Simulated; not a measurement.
# Ti2O3: levels at named points, part 3 of 4

Aim: the gap, band edges and levels at named points of Ti2O3.

DFT PBEsol, scalar-relativistic, plane waves, PAW. Steps at another level of theory say so in their titles or inputs.

### Step 4. Full relaxation

Contents of input.yaml:

```yaml
crystal:
  lattice:
    - [2.521007466, 1.4555043391, 4.6240560406]
    - [-2.521007466, 1.4555043391, 4.6240560406]
    - [0.0, -2.9110086782, 4.6240560406]
  atoms:
    - { symbol: Ti, position: [0.3454643043, 0.3454643043, 0.3454643043] }
    - { symbol: Ti, position: [0.1545356957, 0.1545356957, 0.1545356957] }
    - { symbol: Ti, position: [0.6545356957, 0.6545356957, 0.6545356957] }
    - { symbol: Ti, position: [0.8454643043, 0.8454643043, 0.8454643043] }
    - { symbol: O, position: [0.5617835822, 0.9382164178, 0.25] }
    - { symbol: O, position: [0.25, 0.5617835822, 0.9382164178] }
    - { symbol: O, position: [0.9382164178, 0.25, 0.5617835822] }
    - { symbol: O, position: [0.4382164178, 0.0617835822, 0.75] }
    - { symbol: O, position: [0.75, 0.4382164178, 0.0617835822] }
    - { symbol: O, position: [0.0617835822, 0.75, 0.4382164178] }
basis:
  ecutwfc: 420
kpoints:
  mp_grid: { grid: [9, 9, 9] }
hamiltonian:
  xc: pbesol
scf:
  occupations: { method: gaussian, width: 0.1 }
output:
  forces: true
  stress: true
  eigenvalues: true
relax:
  adjacent_minimum: "off"
  f_tol: 0.005
  max_steps: 80
  cell: { stress_tol: 0.05 }
```

Started as:

```console
$ dft run input.yaml --threads 4 --pin off --max-ram 10240MiB --backend cpu --events-out ev --progress --plain --runs-dir out
```

Output:

```text
Warning: RAYON_NUM_THREADS=4 ignored (pool sized by the plan → 4); use --threads N
Engine: dft, x86_64-unknown-linux-gnu
Pseudopotentials: kind: paw
Pseudopotential: Ti, paw, valence charge 12, recommended cutoff 420 eV (normal), Ti.paw
Pseudopotential: O, paw, valence charge 6, recommended cutoff 420 eV (normal), O.paw
Functional definition: PBEsol
  exchange = pbesol_x
  correlation = pbesol_c
Crystal: 10 atoms, lattice volume = 101.803 Å³
Basis set: ecut = 420 eV, 1983 PW (Γ), exchange–correlation on 80×80×80 points (8 copies of the dense FFT grid, shifted against one another)
Bands: 52, of which v1, the nominal top of the filled ones, is band 42 counted from 1 (41 counted from 0)
Symmetry: 12 space group operations
Space group: R-3c (ITA 167), of the structure as read, at distance tolerance 4.7e-5 Å
k-points: 85 of 729
Non-local potential: Ti, projectors of the file, l = 0: 3, l = 1: 2, l = 2: 3, l = 3: 1
Non-local potential: O, projectors of the file, l = 0: 2, l = 1: 2, l = 2: 1
PAW form: soft (Blöchl's): semilocal exchange-correlation on the pseudo side does not see the compensation charge
PAW frozen core: Ti, regenerated for the run's functional, and the local potential with it (the file was generated under x = pbe(κ = 0.804, μ = 0.2195149727645171), c = pbe(β = 0.06672455060314922))
PAW frozen core: O, regenerated for the run's functional, and the local potential with it (the file was generated under x = pbe(κ = 0.804, μ = 0.2195149727645171), c = pbe(β = 0.06672455060314922))
PAW one-centre angular grid: Ti, 590 points (default); XC on 64 Gauss nodes
PAW one-centre angular grid: O, 110 points (default); XC on 64 Gauss nodes
Initial density: superposition of atomic densities (neutral atoms: chi_scale 0, normalization atom), corrected by the library's trained network
Initial wavefunctions: pseudopotential atomic-orbital guess
Functional: x = pbesol(κ = 0.804, μ = 0.12345679012345678), c = pbesol(β = 0.046)
SCF iter   1: F=—  HF=-13275.440361 eV  |F-HF|=—  |Δ(HF+E_count)|=         —  Δρ=1.83e-2  dr2=2.51e-1  ethr=1.77e-3  ⟨swp⟩=4.7  Hψ=16241  notcnv=0
preconditioner: auto → LDOS  [metal: Δε(μ)=0.027 eV  Ē_g=9.931 eV  σ=0.100 eV  W_gap=0.15  n_scr=26 (ndim 8)  ℏωp=26.5 eV  f_vac=0.020  D(μ)=4.18/eV (n_scr^D=34)  β→1.0]
SCF iter   2: F=—  HF=-13275.448538 eV  |F-HF|=—  |Δ(HF+E_count)|=   8.18e-3  Δρ=2.06e-2  dr2=2.98e-1  ethr=2.99e-4  ⟨swp⟩=3.0  Hψ=10696  notcnv=0  defer=164
SCF iter   3: F=—  HF=-13275.370317 eV  |F-HF|=—  |Δ(HF+E_count)|=   7.82e-2  Δρ=9.22e-4  dr2=5.57e-4  ethr=2.99e-4  ⟨swp⟩=2.0  Hψ=7152  notcnv=0  defer=164
SCF iter   4: F=—  HF=-13275.370381 eV  |F-HF|=—  |Δ(HF+E_count)|=   6.33e-5  Δρ=2.38e-4  dr2=4.63e-5  ethr=6.63e-7  ⟨swp⟩=2.0  Hψ=7105  notcnv=0  defer=161
SCF iter   5: F=—  HF=-13275.370377 eV  |F-HF|=—  |Δ(HF+E_count)|=   3.74e-6  Δρ=3.54e-5  dr2=4.76e-7  ethr=5.51e-8  ⟨swp⟩=2.7  Hψ=8429  notcnv=0  defer=161
SCF iter   6: F=-13275.370378 eV  HF=-13275.370378 eV  |F-HF|=4.13e-8  |Δ(HF+E_count)|=   7.81e-7  Δρ=7.37e-6  dr2=5.58e-8  ethr=1.19e-10  ⟨swp⟩=11.0  Hψ=18493  notcnv=0
SCF 1 converged in 6 iterations: F = -13275.370378 eV  dr2 = 5.58e-8
relax step   1: F+E_penalty+E_count = -13275.37037765 eV  Δ(F+E_penalty+E_count) = +0.000e0 eV  max|allowed force component| = 9.140e-3 eV/Å  Δτ_max = 0.0000 Å  P = -0.185 GPa  Ω = 101.803 Å³  (6 SCF iters, dr2 threshold 1.00e-7 eV, accepted)
Crystal: 10 atoms, lattice volume = 101.751 Å³
Initial density: handed on by an earlier stage of this run
Initial wavefunctions: those handed on with the density
iter 1 solved again at ethr=1.17e-8 eV; its pass at ethr=3.10e-3 eV (dr2=9.80e-6 eV) is discarded
SCF iter   1: F=—  HF=-13275.370683 eV  |F-HF|=—  |Δ(HF+E_count)|=         —  Δρ=1.06e-4  dr2=8.33e-6  ethr=1.17e-8  ⟨swp⟩=3.0  Hψ=22562  notcnv=0
preconditioner: auto → LDOS  [metal: Δε(μ)=0.018 eV  Ē_g=10.002 eV  σ=0.100 eV  W_gap=0.10  n_scr=26 (ndim 8)  ℏωp=26.5 eV  f_vac=0.016  D(μ)=4.33/eV (n_scr^D=34)  β→1.0]
SCF iter   2: F=—  HF=-13275.370682 eV  |F-HF|=—  |Δ(HF+E_count)|=   1.70e-6  Δρ=7.21e-5  dr2=4.19e-6  ethr=9.91e-9  ⟨swp⟩=2.0  Hψ=7670  notcnv=0
SCF iter   3: F=—  HF=-13275.370680 eV  |F-HF|=—  |Δ(HF+E_count)|=   1.40e-6  Δρ=1.46e-5  dr2=1.48e-7  ethr=4.99e-9  ⟨swp⟩=2.0  Hψ=7525  notcnv=0
SCF iter   4: F=-13275.370680 eV  HF=-13275.370680 eV  |F-HF|=1.22e-9  |Δ(HF+E_count)|=   3.61e-8  Δρ=2.51e-6  dr2=4.05e-9  ethr=1.49e-10  ⟨swp⟩=4.0  Hψ=13634  notcnv=0
SCF 2 converged in 4 iterations: F = -13275.370680 eV  dr2 = 4.05e-9
relax step   2: F+E_penalty+E_count = -13275.37068019 eV  Δ(F+E_penalty+E_count) = -3.025e-4 eV  max|allowed force component| = 5.640e-3 eV/Å  Δτ_max = 0.0004 Å  P = -0.053 GPa  Ω = 101.751 Å³  energy of the carried Pulay correction = +2.367e-4 eV  (4 SCF iters, dr2 threshold 1.25e-7 eV, accepted)
Crystal: 10 atoms, lattice volume = 101.730 Å³
iter 1 solved again at ethr=2.19e-9 eV; its pass at ethr=3.10e-3 eV (dr2=1.84e-6 eV) is discarded
SCF iter   1: F=—  HF=-13275.370784 eV  |F-HF|=—  |Δ(HF+E_count)|=         —  Δρ=3.78e-5  dr2=1.71e-6  ethr=2.19e-9  ⟨swp⟩=2.0  Hψ=20562  notcnv=0
preconditioner: auto → LDOS  [metal: Δε(μ)=0.003 eV  Ē_g=9.999 eV  σ=0.100 eV  W_gap=0.02  n_scr=26 (ndim 8)  ℏωp=26.5 eV  f_vac=0.016  D(μ)=4.32/eV (n_scr^D=34)  β→1.0]
SCF iter   2: F=—  HF=-13275.370784 eV  |F-HF|=—  |Δ(HF+E_count)|=   8.53e-7  Δρ=3.60e-5  dr2=1.18e-6  ethr=2.04e-9  ⟨swp⟩=2.0  Hψ=7651  notcnv=0
SCF iter   3: F=—  HF=-13275.370783 eV  |F-HF|=—  |Δ(HF+E_count)|=   3.88e-7  Δρ=4.38e-6  dr2=1.40e-8  ethr=1.41e-9  ⟨swp⟩=2.0  Hψ=6875  notcnv=0
SCF iter   4: F=-13275.370783 eV  HF=-13275.370783 eV  |F-HF|=1.78e-10  |Δ(HF+E_count)|=   2.79e-9  Δρ=9.88e-7  dr2=7.80e-10  ethr=1.08e-11  ⟨swp⟩=4.0  Hψ=14110  notcnv=0
SCF 3 converged in 4 iterations: F = -13275.370783 eV  dr2 = 7.80e-10
relax step   3: F+E_penalty+E_count = -13275.37078311 eV  Δ(F+E_penalty+E_count) = -1.029e-4 eV  max|allowed force component| = 3.224e-3 eV/Å  Δτ_max = 0.0001 Å  P = +0.002 GPa  Ω = 101.730 Å³  energy of the carried Pulay correction = +3.332e-4 eV  (4 SCF iters, dr2 threshold 9.05e-9 eV, accepted)
Initial wavefunctions: pseudopotential atomic-orbital guess (no wavefunctions were taken with the density)
iter 1 solved again at ethr=7.07e-9 eV; its pass at ethr=3.10e-3 eV (dr2=5.94e-6 eV) is discarded
SCF iter   1: F=—  HF=-13275.370341 eV  |F-HF|=—  |Δ(HF+E_count)|=         —  Δρ=1.03e-5  dr2=1.80e-8  ethr=7.07e-9  ⟨swp⟩=5.7  Hψ=31886  notcnv=0
SCF iter   2: F=—  HF=-13275.370341 eV  |F-HF|=—  |Δ(HF+E_count)|=   4.54e-7  Δρ=5.56e-6  dr2=2.18e-8  ethr=2.14e-11  ⟨swp⟩=2.7  Hψ=7408  notcnv=0
SCF iter   3: F=—  HF=-13275.370341 eV  |F-HF|=—  |Δ(HF+E_count)|=   5.19e-9  Δρ=1.24e-6  dr2=8.19e-10  ethr=2.14e-11  ⟨swp⟩=2.0  Hψ=6495  notcnv=0
SCF iter   4: F=-13275.370341 eV  HF=-13275.370341 eV  |F-HF|=1.46e-11  |Δ(HF+E_count)|=  8.00e-11  Δρ=1.78e-7  dr2=2.03e-11  ethr=1.00e-12  ⟨swp⟩=5.7  Hψ=17372  notcnv=0
SCF 4 converged in 4 iterations: F = -13275.370341 eV  dr2 = 2.03e-11
relax step   4: F+E_penalty+E_count = -13275.37034081 eV  Δ(F+E_penalty+E_count) = +4.423e-4 eV  max|allowed force component| = 3.219e-3 eV/Å  Δτ_max = 0.0000 Å  P = -0.004 GPa  Ω = 101.730 Å³  stress off target by 1.25e-2 GPa  SCF on the basis re-selected at this cell (its energy is not comparable with the rows above)  (4 SCF iters)
basis re-selected at this cell: Δ(F+E_penalty+E_count) = +4.423e-4 eV, ΔP = -0.006 GPa vs the last step (what re-selecting the basis moved, of the pressure what is left beyond the Pulay correction that the steps carried, after the strain that the cell walked since its last selection, with what the two solves' SCF thresholds leave and, on support functions, any second-order correction that the steps lacked; it is no measure of the basis error at this ecutwfc). This SCF's stress stands 1.25e-2 GPa from its target on what of the cell is left free (relax.cell.stress_tol is 5.00e-2 GPa) and its largest allowed force component is 3.22e-3 eV/Å (relax.f_tol is 5.00e-3 eV/Å): within both
SCF converged after 4 iterations
Free energy (F): -13275.370341 eV
Harris-Foulkes:  -13275.370341 eV  (|F-HF|=1.46e-11)
Internal energy: -13275.348725 eV  (E = F + TS)
E sigma→0 (E₀):  -13275.359533 eV
Entropy (-TS):   -0.021616 eV (-2.162 meV/atom)
Fermi energy:    13.767086 eV
--- Per-component energies (eV) ---
  E_band       = -603.215307
  E_kinetic    = 2149.481471
  E_local      = -5133.094746  (includes V_loc(G=0)·N_el)
  E_nonlocal   = 320.078151
  E_hartree    = 2003.278857
  E_xc         = -829.615975
  E_vxc        = -1054.881776  (∫ρ·V_xc dr)
  E_paw        = -5001.679654  (= ΣΔE_a)
  E_vpaw       = -891.371504  (= ΣTr[D̂ρ^β])
  E_aug_tail   = 0.015375  (compensation charges beyond the density's cutoff)
  E_ewald      = -6784.581467
  E_core_change = 0.769265  (= ΣΔE_core)
  E_smearing   = -0.021616  (= −TS)
  E_closure    = 0.000000  (closes the sum)
  Σ components = -13275.370341   (vs F -13275.370341, Δ=0.00e0)
--- Forces (eV/Å), atoms counted from 1 ---
  atom   1  Ti     0.00000000    -0.00000000    -0.00321911
  atom   2  Ti     0.00000000     0.00000000     0.00321911
  atom   3  Ti    -0.00000000     0.00000000     0.00321911
  atom   4  Ti    -0.00000000    -0.00000000    -0.00321911
  atom   5  O     -0.00165034     0.00000000    -0.00000000
  atom   6  O      0.00082517    -0.00142924     0.00000000
  atom   7  O      0.00082517     0.00142924    -0.00000000
  atom   8  O      0.00165034    -0.00000000     0.00000000
  atom   9  O     -0.00082517     0.00142924    -0.00000000
  atom  10  O     -0.00082517    -0.00142924     0.00000000
  max |Σ_I F_I| component: 4.77e-18 eV/Å
--- Stress (GPa, compression-positive) ---
        0.000558      -0.000000      -0.000000
       -0.000000       0.000558      -0.000000
       -0.000000      -0.000000      -0.012475
  P = ⅓ Tr σ = -0.0038 GPa (-0.038 kbar)
--- Band table (eV; the first three rows and the last of 85) ---
  k-point 0: bands = ["-44.3398", "-44.2626", "-44.2578", "-44.1981", "-21.0056", "-21.0056", "-20.9854", "-20.8760", "-20.8760", "-20.7639", "-20.6571", "-20.6571", "-20.6298", "-20.6298", "-20.3477", "-20.3158", "-7.4566", "-6.3000", "-6.3000", "-5.8046", "-5.8046", "-5.7289", "5.2701", "5.9329", "5.9329", "6.4587", "6.4587", "6.5103", "7.0063", "7.0063", "7.2797", "7.2797", "7.5955", "7.8726", "8.7271", "8.9470", "8.9470", "9.6313", "9.6313", "9.6587", "12.9165", "13.6863", "13.6863", "14.2364", "14.2364", "14.2586", "14.2586", "14.3424", "15.1165", "15.1165", "15.6456", "15.9780"]
  k-point 1: bands = ["-44.3373", "-44.2656", "-44.2553", "-44.2001", "-21.0154", "-21.0040", "-20.9656", "-20.8851", "-20.8681", "-20.7693", "-20.6544", "-20.6524", "-20.6445", "-20.6263", "-20.3487", "-20.3175", "-7.3984", "-6.2948", "-6.2906", "-5.8414", "-5.8252", "-5.7534", "5.3312", "5.9485", "5.9919", "6.2903", "6.4216", "6.5812", "7.0225", "7.1289", "7.2013", "7.2330", "7.6494", "8.0722", "8.6139", "8.9264", "8.9820", "9.4233", "9.5696", "9.6037", "12.9429", "13.5909", "13.7423", "14.1993", "14.2678", "14.2840", "14.3464", "14.4385", "15.0716", "15.0961", "15.6253", "15.9613"]
  k-point 2: bands = ["-44.3302", "-44.2723", "-44.2502", "-44.2057", "-21.0148", "-21.0000", "-20.9358", "-20.9071", "-20.8489", "-20.7844", "-20.6846", "-20.6506", "-20.6380", "-20.6180", "-20.3506", "-20.3228", "-7.2326", "-6.2788", "-6.2621", "-5.9410", "-5.8823", "-5.8306", "5.4828", "6.0034", "6.1299", "6.1702", "6.3065", "6.6160", "7.0607", "7.1244", "7.1307", "7.4779", "7.6677", "8.3567", "8.3766", "8.9432", "8.9465", "8.9833", "9.3766", "9.4896", "12.9970", "13.3981", "13.8716", "14.1516", "14.3439", "14.3548", "14.5394", "14.6482", "14.9700", "15.0656", "15.5682", "15.8978"]
  k-point 84: bands = ["-44.3095", "-44.3060", "-44.2228", "-44.2202", "-20.9935", "-20.9870", "-20.9268", "-20.9111", "-20.8458", "-20.8325", "-20.6466", "-20.6413", "-20.6168", "-20.6088", "-20.3777", "-20.3740", "-6.6738", "-6.5805", "-6.1510", "-6.1043", "-6.0080", "-5.9788", "6.0679", "6.0864", "6.3206", "6.3950", "6.5906", "6.7870", "6.8206", "6.9935", "7.0559", "7.1706", "7.4733", "7.6506", "8.6904", "8.7636", "8.8790", "8.9282", "8.9903", "9.1207", "13.9595", "14.0884", "14.1633", "14.1668", "14.3349", "14.4425", "14.6496", "14.7207", "14.7558", "14.7579", "15.1663", "15.1792"]
--- Relaxed structure (3 steps of the walk, 3 accepted, 1 SCFs on fresh bases) ---
  F+E_penalty+E_count = -13275.37034081 eV   max|allowed force component| = 3.219e-3 eV/Å   (the final SCF, on the basis selected at the relaxed cell)
  cell:  # Å, volume = 101.7302 Å³
    - [2.5197498390411597, 1.4547782478609301, 4.625347342778376]
    - [-2.5197498390411597, 1.4547782478609301, 4.625347342778376]
    - [-7.238728618612156e-34, -2.90955649572186, 4.625347342778376]
  atoms:
    - { symbol: Ti, position: [0.34542320093540013, 0.34542320093540013, 0.3454232009354003] }
    - { symbol: Ti, position: [0.15457679906459976, 0.15457679906459976, 0.1545767990645998] }
    - { symbol: Ti, position: [0.6545767990645995, 0.6545767990645995, 0.6545767990645998] }
    - { symbol: Ti, position: [0.8454232009354, 0.8454232009354, 0.8454232009354001] }
    - { symbol: O, position: [0.5617886514191, 0.9382113485808999, 0.25000000000000017] }
    - { symbol: O, position: [0.2499999999999999, 0.5617886514191, 0.9382113485808998] }
    - { symbol: O, position: [0.9382113485808998, 0.24999999999999994, 0.5617886514191] }
    - { symbol: O, position: [0.43821134858089994, 0.06178865141909984, 0.7499999999999999] }
    - { symbol: O, position: [0.7499999999999999, 0.43821134858089994, 0.06178865141910006] }
    - { symbol: O, position: [0.061788651419099894, 0.7499999999999998, 0.4382113485809] }
```

Run time: 31 s. Hardware: 4 threads of Intel Xeon at 2.70GHz, shared host; peak memory 0.74 GiB.

Relaxation path:

```
step  energy from step 1 (eV/cell)  largest force component (eV/Å)  pressure (GPa)  volume (Å³)
   1                        0.0000                          0.0091           -0.19       101.80
   2                       -0.0003                          0.0056           -0.05       101.75
   3                       -0.0004                          0.0032            0.00       101.73
   4                        0.0000                          0.0032            0.00       101.73
```

Step 1 is the start. Step 4 repeats the geometry before it on a plane-wave basis chosen anew for that cell, so its energy need not be comparable with the rows above.

Lengths and angles in the start's conventional setting:

|  | before | after | change |
| --- | --- | --- | --- |
| a (Å) | 5.042 | 5.039 | 0.0 % |
| b (Å) | 5.042 | 5.039 | 0.0 % |
| c (Å) | 13.872 | 13.876 | 0.0 % |
| volume (Å³/atom) | 10.18 | 10.17 | -0.1 % |
| shortest distance (Å) | 1.999 | 1.998 | 0.0 % |
| space group (0.01 Å) | R-3c | R-3c | same |

Forces and stress were held to the start's 12 operations: a distortion of lower symmetry was not tested.

### Step 5. Levels with PBEsol on the hybrid's mesh

Contents of input.yaml:

```yaml
crystal:
  lattice:
    - [2.519749839, 1.4547782479, 4.6253473428]
    - [-2.519749839, 1.4547782479, 4.6253473428]
    - [0.0, -2.9095564957, 4.6253473428]
  atoms:
    - { symbol: Ti, position: [0.3454232009, 0.3454232009, 0.3454232009] }
    - { symbol: Ti, position: [0.1545767991, 0.1545767991, 0.1545767991] }
    - { symbol: Ti, position: [0.6545767991, 0.6545767991, 0.6545767991] }
    - { symbol: Ti, position: [0.8454232009, 0.8454232009, 0.8454232009] }
    - { symbol: O, position: [0.5617886514, 0.9382113486, 0.25] }
    - { symbol: O, position: [0.25, 0.5617886514, 0.9382113486] }
    - { symbol: O, position: [0.9382113486, 0.25, 0.5617886514] }
    - { symbol: O, position: [0.4382113486, 0.0617886514, 0.75] }
    - { symbol: O, position: [0.75, 0.4382113486, 0.0617886514] }
    - { symbol: O, position: [0.0617886514, 0.75, 0.4382113486] }
basis:
  ecutwfc: 420
kpoints:
  mp_grid: { grid: [6, 6, 6] }
  band_path:
    path:
      - [0.0, 0.0, 0.0]
      - [0.5, 0.5, 0.5]
      - [0.7673835103, 0.2326164897, 0.5]
      - [0.5, -0.2326164897, 0.2326164897]
      - [0.5, 0.0, 0.0]
      - [0.3663082449, -0.3663082449, 0.0]
      - [0.6336917551, 0.0, 0.3663082449]
      - [0.5, 0.0, 0.5]
      - [0.44444444, 0.44444444, 0.44444444]
    npoints: 1
hamiltonian:
  xc: pbesol
scf:
  occupations: { method: gaussian, width: 0.1 }
  n_extra_bands: 8
output:
  forces: true
  stress: true
  eigenvalues: true
```

Started as:

```console
$ dft run input.yaml --threads 4 --pin off --max-ram 10240MiB --backend cpu --events-out ev --progress --plain --runs-dir out
```

Output, shortened:

```text
Warning: RAYON_NUM_THREADS=4 ignored (pool sized by the plan → 4); use --threads N
scf.n_extra_bands = 8 over 42 filled bands (N_el = 84.0): the run solves 50 bands
[...]
[... 4 set-up lines as earlier in the session ...]
[...]
Crystal: 10 atoms, lattice volume = 101.730 Å³
[...]
  atom   5  O      0.00253880    -0.00000000    -0.00000000
  atom   6  O     -0.00126940     0.00219866    -0.00000000
  atom   7  O     -0.00126940    -0.00219866     0.00000000
  atom   8  O     -0.00253880     0.00000000     0.00000000
[...]
--- Stress (GPa, compression-positive) ---
       -0.008579      -0.000000      -0.000000
       -0.000000      -0.008579       0.000000
       -0.000000       0.000000       0.023535
  P = ⅓ Tr σ = 0.0021 GPa (0.021 kbar)
--- Band table (eV; the first three rows and the last of 32) ---
[...]
```

It took 4.8 s on 4 threads of Intel Xeon at 2.70GHz, shared host; peak memory 0.55 GiB.

Levels at named points, in eV from the top of the last band filled by count:

```csv
point,band 40,band 41,band 42,band 43,band 44,band 45
Γ,-4.63,-1.37,-0.60,-0.60,-0.05,-0.05
T,-5.32,0.00,0.00,0.00,0.00,0.01
H_2,-5.01,-1.25,-1.25,-0.40,-0.40,0.19
H_0,-5.01,-1.25,-1.25,-0.40,-0.40,0.19
L,-4.83,-1.20,-1.20,-0.15,-0.15,0.17
S_0,-4.79,-1.43,-1.28,-0.43,-0.34,0.16
S_2,-4.79,-1.43,-1.28,-0.43,-0.34,0.16
F,-4.83,-1.31,-1.12,-0.52,-0.50,0.05
top*,-5.19,-0.14,-0.03,-0.03,0.01,0.01
```

* Points where the relaxation's level has its edges, typed into the path; another level's edges can lie beside them.

(Part 3 of 4 ends here.)
